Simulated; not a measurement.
# CuRu4: from a guess to a relaxed structure, part 2 of 2

Where does this trial cell of CuRu4 go when cell and atoms are let free?

DFT PBE, scalar-relativistic, plane waves, PAW. Earlier steps stand in the parts before.

## (4) Full relaxation

The end of the coarse run is made exact in the group found at a tolerance of 0.06 Å and reduced to its primitive cell.

input.yaml

```yaml
crystal:
  lattice:
    - [-2.7216093232, 2.7216093232, 2.7216093232]
    - [2.7216093232, -2.7216093232, 2.7216093232]
    - [2.7216093232, 2.7216093232, -2.7216093232]
  atoms:
    - { symbol: Cu, position: [0.0, 0.0, 0.0] }
    - { symbol: Ru, position: [0.0, 0.0, 0.5] }
    - { symbol: Ru, position: [0.5, 0.0, 0.0] }
    - { symbol: Ru, position: [0.0, 0.5, 0.0] }
    - { symbol: Ru, position: [0.5, 0.5, 0.5] }
basis:
  ecutwfc: 420
kpoints:
  mp_grid: { grid: [10, 10, 10] }
hamiltonian:
  xc: pbe
scf:
  occupations: { method: gaussian, width: 0.1 }
output:
  forces: true
  stress: true
  eigenvalues: true
  write_density: true
  write_potential: true
  elf: true
  volumetric_format: npy
relax:
  adjacent_minimum: "off"
  f_tol: 0.01
  max_steps: 80
  cell: { stress_tol: 0.05 }
```

Launch:

```console
> dft run input.yaml --threads 1 --pin off --max-ram 2048MiB --backend cpu --events-out ev --progress --plain --runs-dir out
```

What it wrote, cut to the lines that bear on the results:

```text
Warning: RAYON_NUM_THREADS=1 ignored (pool sized by the plan → 1); use --threads N
[...]
Pseudopotentials: kind: paw
Pseudopotential: Cu, paw, valence charge 19, recommended cutoff 420 eV (normal), Cu.paw
Pseudopotential: Ru, paw, valence charge 16, recommended cutoff 420 eV (normal), Ru.paw
Functional definition: PBE
[...]
Crystal: 5 atoms, lattice volume = 80.638 Å³
Basis set: ecut = 420 eV, 1553 PW (Γ), exchange–correlation on 64×64×64 points (8 copies of the dense FFT grid, shifted against one another)
Bands: 50, of which v1, the nominal top of the filled ones, is band 42 counted from 1 (41 counted from 0)
Symmetry: 48 space group operations
Space group: Im-3m (ITA 229), of the structure as read, at distance tolerance 4.3e-5 Å
k-points: 47 of 1000
[...]
SCF iter   1: F=—  HF=-30133.016074 eV  |F-HF|=—  |Δ(HF+E_count)|=         —  Δρ=6.04e-3  dr2=1.51e-2  ethr=1.77e-3  ⟨swp⟩=5.1  Hψ=7755  notcnv=0
[...]
  atom   5  Ru     0.00000000    -0.00000000     0.00000000
[...]
--- Stress (GPa, compression-positive) ---
       -0.035302      -0.000000       0.000000
        0.000000      -0.035302      -0.000000
        0.000000       0.000000      -0.035302
  P = ⅓ Tr σ = -0.0353 GPa (-0.353 kbar)
--- Band table (eV; the first three rows and the last of 47) ---
[...]
--- Relaxed structure (2 steps of the walk, 2 accepted, 1 SCFs on fresh bases) ---
  F+E_penalty+E_count = -30133.01709434 eV   max|allowed force component| = 1.607e-29 eV/Å   (the final SCF, on the basis selected at the relaxed cell)
  cell:  # Å, volume = 80.7344 Å³
    - [-2.7226989574993015, 2.7226989574993015, 2.7226989574993015]
    - [2.7226989574993015, -2.7226989574993015, 2.7226989574993015]
    - [2.7226989574993015, 2.7226989574993015, -2.7226989574993015]
  atoms:
    - { symbol: Cu, position: [-1.0135523076053658e-37, -2.8425535172386814e-36, -2.7043418389288592e-36] }
    - { symbol: Ru, position: [0.0, 0.0, 0.5] }
    - { symbol: Ru, position: [0.5, 0.0, 0.0] }
    - { symbol: Ru, position: [0.0, 0.5, 0.0] }
    - { symbol: Ru, position: [0.5, 0.5, 0.5] }
```

It took 17 s on 1 thread of Intel Xeon 6975P-C (Granite Rapids), shared host; peak memory 0.49 GiB.

Relaxation path:

```
step  E - E(step 1) (eV/cell)  largest force component (eV/Å)  pressure (GPa)  volume (Å³)
   1                   0.0000                          0.0000            0.19        80.64
   2                   0.0000                          0.0000           -0.03        80.73
   3                   0.0000                          0.0000           -0.04        80.73
```

Step 1 is the start. Step 3 repeats the geometry before it on a plane-wave basis chosen anew for that cell, so its energy need not be comparable with the rows above.

Lengths and angles in the start's conventional setting:

|  | before | after | change |
| --- | --- | --- | --- |
| a (Å) | 5.443 | 5.445 | 0.0 % |
| b (Å) | 5.443 | 5.445 | 0.0 % |
| c (Å) | 5.443 | 5.445 | 0.0 % |
| volume (Å³/atom) | 16.13 | 16.15 | +0.1 % |
| shortest distance (Å) | 2.357 | 2.358 | 0.0 % |
| space group (0.01 Å) | Im-3m | Im-3m | same |

Forces and stress were held to the start's 48 operations: a distortion of lower symmetry was not tested.

The maps below are laid out on this run's own conventional cell (a, b, c = 5.445, 5.445, 5.445 Å).

Density in a lattice plane of the grid's cell (edges 5.45 and 5.45 Å, at 0.250 of the third edge), which holds Ru.

Ten even steps from ' ' (0.12 e/Å³) to '@' (10.12 e/Å³):
```
                                                
          ......                  ......        
      ..::==++==::..          ..::==++==::..    
      ::++%%@@%%++::          ::++%%@@%%++::    
    ..--##@@@@@@##--..      ..--##@@@@@@##--..  
      ::++%%@@%%++::          ::++%%@@%%++::    
      ..::==++==::..          ..::==++==::..    
          ......                  ......        
                                                
                                                
                                                
          ......                  ......        
      ..::==++==::..          ..::==++==::..    
      ::++%%@@%%++::          ::++%%@@%%++::    
    ..--##@@@@@@##--..      ..--##@@@@@@##--..  
      ::++%%@@%%++::          ::++%%@@%%++::    
      ..::==++==::..          ..::==++==::..    
          ......                  ......        
                                                
                                                
```
Columns run along the first of these edges and rows up along the second, over one cell in 24 and 20 even steps from the bottom left corner. Atoms in the plane (fractional): Ru at (0.25, 0.75), Ru at (0.75, 0.25), Ru at (0.75, 0.75), Ru at (0.25, 0.25).

ELF in the same plane.

Ten even steps from ' ' (0.15) to '@' (0.66):
```
::::::::::::::::::..............::::::::::::::::
::::..::--++**++==::....::....::==++**++--::..::
::::::==%%@@@@@@%%++::..::..::++%%@@@@@@%%==::::
::::--##@@%%++%%@@##--::::::--##@@%%++%%@@##--::
::::==%%@@==  ==@@%%==::::::==%%@@==  ==@@%%==::
::::--##@@%%++%%@@##--::::::--##@@%%++%%@@##--::
::..::++%%@@@@@@%%==::::::::::==%%@@@@@@%%++::..
::....::==++**++--::..::::::..::--++**++==::....
........::::::::::::::::::::::::::::::::::......
......::::::::::::::::::::::::::::::::::::::....
........::::::::::::::::::::::::::::::::::......
::....::==++**++--::..::::::..::--++**++==::....
::..::++%%@@@@@@%%==::::::::::==%%@@@@@@%%++::..
::::--##@@%%++%%@@##--::::::--##@@%%++%%@@##--::
::::==%%@@==  ==@@%%==::::::==%%@@==  ==@@%%==::
::::--##@@%%++%%@@##--::::::--##@@%%++%%@@##--::
::::::==%%@@@@@@%%++::..::..::++%%@@@@@@%%==::::
::::..::--++**++==::....::....::==++**++--::..::
::::::::::::::::::..............::::::::::::::::
::::::::::::::::::::..........::::::::::::::::::
```
Columns run along the first of these edges and rows up along the second, over one cell in 24 and 20 even steps from the bottom left corner. Atoms in the plane (fractional): Ru at (0.25, 0.75), Ru at (0.75, 0.25), Ru at (0.75, 0.75), Ru at (0.25, 0.25).

Both are smooth fields of the valence electrons: close to the nuclei they are not physical.

## (5) A run with other settings

input.yaml

```yaml
crystal:
  lattice:
    - [-2.7226989575, 2.7226989575, 2.7226989575]
    - [2.7226989575, -2.7226989575, 2.7226989575]
    - [2.7226989575, 2.7226989575, -2.7226989575]
  atoms:
    - { symbol: Cu, position: [0.0, 0.0, 0.0] }
    - { symbol: Ru, position: [0.0, 0.0, 0.5] }
    - { symbol: Ru, position: [0.5, 0.0, 0.0] }
    - { symbol: Ru, position: [0.0, 0.5, 0.0] }
    - { symbol: Ru, position: [0.5, 0.5, 0.5] }
basis:
  ecutwfc: 420
kpoints:
  mp_grid: { grid: [10, 10, 10] }
hamiltonian:
  xc: pbe
  hubbard: { sites: [{ species: Cu, l: d, u_eff: 40.0 }] }
scf:
  occupations: { method: gaussian, width: 0.1 }
  max_iter: 80
output:
  forces: true
  eigenvalues: true
  stress: true
```

Launch:

```console
> dft run input.yaml --threads 1 --pin off --max-ram 2048MiB --backend cpu --events-out ev --progress --plain --runs-dir out
```

What it wrote, cut to the lines that bear on the results:

```text
Warning: RAYON_NUM_THREADS=1 ignored (pool sized by the plan → 1); use --threads N
Cu: projections on atomic orbitals take those of the free atom [Ne] 3s2 3p6 3d10 4s1, of charge +0.00 (hamiltonian.pseudopotentials.projection_atoms); the dataset's partial waves leave at most 2.0e-6 of an orbital's norm unspanned inside its sphere
Ru: projections on atomic orbitals take those of the free atom [Ar 3d10] 4s2 4p6 4d7 5s1, of charge +0.00 (hamiltonian.pseudopotentials.projection_atoms); the dataset's partial waves leave at most 8.1e-6 of an orbital's norm unspanned inside its sphere
[...]
Pseudopotentials: kind: paw
Pseudopotential: Cu, paw, valence charge 19, recommended cutoff 420 eV (normal), Cu.paw
Pseudopotential: Ru, paw, valence charge 16, recommended cutoff 420 eV (normal), Ru.paw
Functional definition: PBE
[...]
Crystal: 5 atoms, lattice volume = 80.734 Å³
[...]
SCF iter  10: F=-30129.884139 eV  HF=-30129.884139 eV  |F-HF|=5.44e-9  |Δ(HF+E_count)|=   4.67e-8  Δρ=3.82e-6  dr2=7.96e-9  ethr=1.20e-10  ⟨swp⟩=4.1  Hψ=7224  notcnv=0
[...]
SCF converged after 10 iterations
Free energy (F): -30129.884139 eV
[...]
E sigma→0 (E₀):  -30129.859396 eV
Entropy (-TS):   -0.049485 eV (-9.897 meV/atom)
Fermi energy:    17.102134 eV
[...]
--- Forces (eV/Å), atoms counted from 1 ---
  atom   1  Cu    -0.00000000     0.00000000    -0.00000000
  atom   2  Ru     0.00000000    -0.00000000    -0.00000000
  atom   3  Ru     0.00000000     0.00000000    -0.00000000
  atom   4  Ru     0.00000000    -0.00000000     0.00000000
  atom   5  Ru     0.00000000     0.00000000     0.00000000
[...]
--- Stress (GPa, compression-positive) ---
        6.226753       0.000000       0.000000
       -0.000000       6.226753       0.000000
       -0.000000      -0.000000       6.226753
  P = ⅓ Tr σ = 6.2268 GPa (62.268 kbar)
--- Band table (eV; the first three rows and the last of 47) ---
[...]
Occupation matrices written to <dir>
```

Run time: 10 s. Hardware: 1 thread of Intel Xeon 6975P-C (Granite Rapids), shared host; peak memory 0.58 GiB.

## (6) Can this result be trusted?

The program finished normally, with warnings (filled band counts differ across k points). That alone doesn't make the input a sound one.

In the input, hamiltonian.hubbard.sites is [{species: Cu, l: d, u_eff: 40.0}]. A U of this value distorts the shell's occupations and the levels near the Fermi energy.

The way back: delete hamiltonian.hubbard.sites.

```csv
run,ending,energy change,pressure (GPa),gap (eV),force (eV/Å),cycles,time
step 4,converged,0,0.0,0.00,0.00,-,17 s
altered,converged,+626.6 meV/atom (U changed: no physical gain or loss),6.2,0.00,0.00,10,10 s
```

Changing the Hubbard U moves the energy by +626.6 meV/atom, and the pressure goes from 0.0 to 6.2 GPa. The U term adds an energy of its own, so the shift says nothing about which run is better.

## (7) Results

The summary covers parts 1 to 2. Changes of volume or cell count from the first structure of part 1.

| quantity | value |
| --- | --- |
| symmetry at the end (tolerance 0.05 Å) | space group Im-3m (No. 229) |
| conventional cell | a = 5.445 Å, b = 5.445 Å, c = 5.445 Å, α = 90.00°, β = 90.00°, γ = 90.00° |
| volume | 16.15 Å³/atom |
| energy over the elements | +1.39 eV/atom |
| gap on the mesh | none (metal) |

In words: The space group Im-3m (No. 229) is kept, and the volume per atom grows by 20.9 % from the first guess. The formation energy is positive, so the separate elements lie lower. No finished test with a distortion of lower symmetry is shown, so the end may be a saddle point.
